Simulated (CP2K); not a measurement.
**GFN2-xTB run of CHCuO (Cu(CO)H)**

What is the vertical ionisation energy of CHCuO (Cu(CO)H) at GFN2-xTB? 

Program for the calculation: CP2K 2026.2.

5 further runs of the same task are left out: 1 that didn't finish, 4 set aside as unsound or not needed.

## (1) The structure to begin with

The species is CHCuO (4 atoms), meant as a singlet with charge 0. As SMILES, `[H][Cu]<-[C-]#[O+]`. Geometry: a GFN2-xTB relaxation, a rough one for these elements and not checked as a minimum.

Bond lengths: Cu1–C2 1.786 Å, C2–O3 1.137 Å, Cu1–H4 1.488 Å. Angles: Cu1–C2–O3 177.7°, C2–Cu1–H4 179.0°.

## (2) Energy and forces at GFN2-xTB

molecule.pdb

```
HETATM    1 Cu   MOL A   1      -0.014   0.019  -0.805  1.00  0.00          CU
HETATM    2 C    MOL A   1      -0.005   0.008   0.981  1.00  0.00           C
HETATM    3 O    MOL A   1       0.032  -0.031   2.117  1.00  0.00           O
HETATM    4 H    MOL A   1      -0.013   0.004  -2.293  1.00  0.00           H
END
```

molecule.inp

```
&FORCE_EVAL
  METHOD QUICKSTEP
  &DFT
    &QS
      METHOD XTB
      EPS_DEFAULT 1.0E-10
      &XTB
        GFN_TYPE TBLITE
        &TBLITE
          METHOD GFN2
        &END TBLITE
        CHECK_ATOMIC_CHARGES F
      &END XTB
    &END QS
    ! no periodic images
    &POISSON
      PERIODIC NONE
      POISSON_SOLVER ANALYTIC
    &END POISSON
    &SCF
      SCF_GUESS ATOMIC
      EPS_SCF 1.0E-06
      MAX_SCF 150
      ADDED_MOS 8
      &DIAGONALIZATION
        ALGORITHM STANDARD
      &END DIAGONALIZATION
      &MIXING
        METHOD DIRECT_P_MIXING
        ALPHA 0.4
      &END MIXING
      &SMEAR ON
        METHOD FERMI_DIRAC
        ELECTRONIC_TEMPERATURE [K] 300
      &END SMEAR
    &END SCF
    ! extra output
    &PRINT
      &MOMENTS
        PERIODIC F
        REFERENCE COM
        MAX_MOMENT 1
      &END MOMENTS
      &MO ON
        ENERGIES T
        OCCUPATION_NUMBERS T
        NDIGITS 6
        &EACH
          QS_SCF 0
        &END EACH
        ADD_LAST NUMERIC
      &END MO
      &HIRSHFELD OFF
      &END HIRSHFELD
    &END PRINT
  &END DFT
  ! atoms, cell and kinds
  &SUBSYS
    ! vacuum box
    &CELL
      ABC 8 8 12.4
      PERIODIC NONE
    &END CELL
    &TOPOLOGY
      COORD_FILE_NAME molecule.pdb
      COORD_FILE_FORMAT PDB
      CONN_FILE_FORMAT OFF
      &CENTER_COORDINATES
      &END CENTER_COORDINATES
    &END TOPOLOGY
  &END SUBSYS
  ! extra output
  &PRINT
    &FORCES ON
    &END FORCES
  &END PRINT
&END FORCE_EVAL

&GLOBAL
  PROJECT molecule
  RUN_TYPE ENERGY_FORCE
  PRINT_LEVEL MEDIUM
&END GLOBAL
```

Started as:

```sh
$ OMP_NUM_THREADS=1 cp2k.psmp -i molecule.inp > molecule.out 2>&1
```

Log:

```text
CP2K| version string:                                       CP2K version 2026.2
[...]
 GLOBAL| Method name                                                        CP2K
[...]
 GLOBAL| Run type                                                   ENERGY_FORCE
[...]
                             - Atoms:                                          4
[...]
                             - Spherical basis functions:                     18
[...]
 Number of electrons:                                                         22
[...]
  *** SCF run converged in    17 steps ***
[...]
  Fermi energy:                                                -0.32666255282282
[...]
 TB_DIPOLE| Moment [Debye]         -0.01330864       0.02616000       1.53795073
 TB_DIPOLE| Derivative [a.u.]       0.00000000       0.00000000       0.00000000
[...]
 ENERGY| Total FORCE_EVAL ( QS ) energy [hartree]            -10.591954128727068
 FORCES| Atomic forces [hartree/bohr]
 FORCES|   Atom     x               y               z               |f|
 FORCES|      1 -2.05909630E-04 -3.53011921E-05  3.26805449E-03   3.27472519E-03
 FORCES|      2 -1.07899507E-04  3.09409249E-04 -1.85955284E-02   1.85984153E-02
 FORCES|      3  2.61363481E-04 -3.37300894E-04  1.43330831E-02   1.43394335E-02
 FORCES|      4  5.24456559E-05  6.31928371E-05  9.94390858E-04   9.97776057E-04
 FORCES| Sum    -2.54109884E-18  1.30104261E-18  1.20996962E-16
 FORCES| Total atomic force                                       1.21030636E-16
[...]
```

It took 1.5 s on 1 thread of Intel Xeon Platinum 8259CL at 2.50GHz (Skylake/Cascade Lake), shared host; peak memory 0.19 GiB.

## (3) The doublet cation

molecule.pdb is that of step 2.

molecule.inp

```
&GLOBAL
    PROJECT_NAME molecule
    RUN_TYPE ENERGY_FORCE
    PRINT_LEVEL MEDIUM
&END GLOBAL

&FORCE_EVAL
    METHOD QUICKSTEP
    &DFT
        CHARGE 1
        MULTIPLICITY 2
        UNRESTRICTED_KOHN_SHAM T
        &QS
            METHOD XTB
            EPS_DEFAULT 1.0E-10
            &XTB
                GFN_TYPE TBLITE
                &TBLITE
                    METHOD GFN2
                &END TBLITE
                CHECK_ATOMIC_CHARGES F
            &END XTB
        &END QS
        &POISSON
            PERIODIC NONE
            POISSON_SOLVER ANALYTIC
        &END POISSON
        &SCF
            SCF_GUESS ATOMIC
            EPS_SCF 1.0E-06
            MAX_SCF 150
            ADDED_MOS 2
            &DIAGONALIZATION
                ALGORITHM STANDARD
            &END DIAGONALIZATION
            &MIXING
                METHOD DIRECT_P_MIXING
                ALPHA 0.4
            &END MIXING
            &SMEAR ON
                METHOD FERMI_DIRAC
                ELECTRONIC_TEMPERATURE [K] 300
            &END SMEAR
        &END SCF
        &PRINT
            &MOMENTS
                PERIODIC F
                REFERENCE COM
                MAX_MOMENT 1
            &END MOMENTS
            &MO ON
                ENERGIES T
                OCCUPATION_NUMBERS T
                NDIGITS 6
                &EACH
                    QS_SCF 0
                &END EACH
                ADD_LAST NUMERIC
            &END MO
            &HIRSHFELD OFF
            &END HIRSHFELD
        &END PRINT
    &END DFT
    &SUBSYS
        &CELL
            ABC 8 8 12.4
            PERIODIC NONE
        &END CELL
        &TOPOLOGY
            COORD_FILE_NAME molecule.pdb
            COORD_FILE_FORMAT PDB
            CONN_FILE_FORMAT OFF
            &CENTER_COORDINATES
            &END CENTER_COORDINATES
        &END TOPOLOGY
    &END SUBSYS
    &PRINT
        &FORCES ON
        &END FORCES
    &END PRINT
&END FORCE_EVAL
```

Started as:

```sh
$ OMP_NUM_THREADS=1 cp2k.psmp -i molecule.inp > molecule.out 2>&1
```

Log:

```text
CP2K| version string:                                       CP2K version 2026.2
[...]
 GLOBAL| Method name                                                        CP2K
[...]
 GLOBAL| Run type                                                   ENERGY_FORCE
[...]
                             - Atoms:                                          4
[...]
                             - Spherical basis functions:                     18
[...]
 Number of electrons:                                                         11
[...]
  *** SCF run converged in    20 steps ***
[...]
  Fermi energy:                                                -0.65752308764560
[...]
 TB_DIPOLE| Moment [Debye]         -0.00159504      -0.00106444       0.07995101
 TB_DIPOLE| Derivative [a.u.]       0.00000000       0.00000000       0.00000000
[...]
 ENERGY| Total FORCE_EVAL ( QS ) energy [hartree]            -10.077641962178317
 FORCES| Atomic forces [hartree/bohr]
 FORCES|   Atom     x               y               z               |f|
 FORCES|      1 -5.65789617E-04 -3.70846703E-05 -4.29627294E-02   4.29664708E-02
 FORCES|      2  2.60020204E-03 -2.28653325E-03  9.90753803E-02   9.91358677E-02
 FORCES|      3 -2.09499489E-03  2.07764327E-03 -5.34072498E-02   5.34886898E-02
 FORCES|      4  6.05824652E-05  2.45974650E-04 -2.70540100E-03   2.71723542E-03
 FORCES| Sum    -1.19397764E-17 -7.42678488E-18 -1.21430643E-16
 FORCES| Total atomic force                                       1.22242041E-16
[...]
```

Wall time 1.5 s (1 thread of Intel Xeon Platinum 8259CL at 2.50GHz (Skylake/Cascade Lake), shared host); peak memory 0.18 GiB.

## (4) Results

At GFN2-xTB:

| quantity | value |
| --- | --- |
| singlet CHCuO: total energy | -10.59195 Eh |
| singlet CHCuO: dipole moment (from atomic charges alone) | 1.54 D |
| singlet CHCuO: HOMO energy | -9.61 eV |
| singlet CHCuO: LUMO energy | -8.17 eV |
| singlet CHCuO: HOMO–LUMO gap | 1.45 eV |
| singlet CHCuO: largest force on an atom | 0.956 eV/Å |
| doublet cation: total energy | -10.07764 Eh |
| doublet cation: HOMO energy (highest over α and β) | -18.02 eV |
| doublet cation: LUMO energy (lowest over α and β) | -17.78 eV |
| doublet cation: largest force on an atom | 5.098 eV/Å |
| vertical ionisation energy (to the doublet cation) | 13.995 eV |

The vertical ionisation energy comes to 14.00 eV (1350 kJ/mol). The largest force (singlet CHCuO) is 0.96 eV/Å: the shape isn't a stationary point for this species at this level. xTB total energies overstate such differences by several eV unless an empirical shift is taken off; none is applied here. The dipole (singlet CHCuO) comes from point charges on the atoms alone, without atomic dipoles, so it is partial.
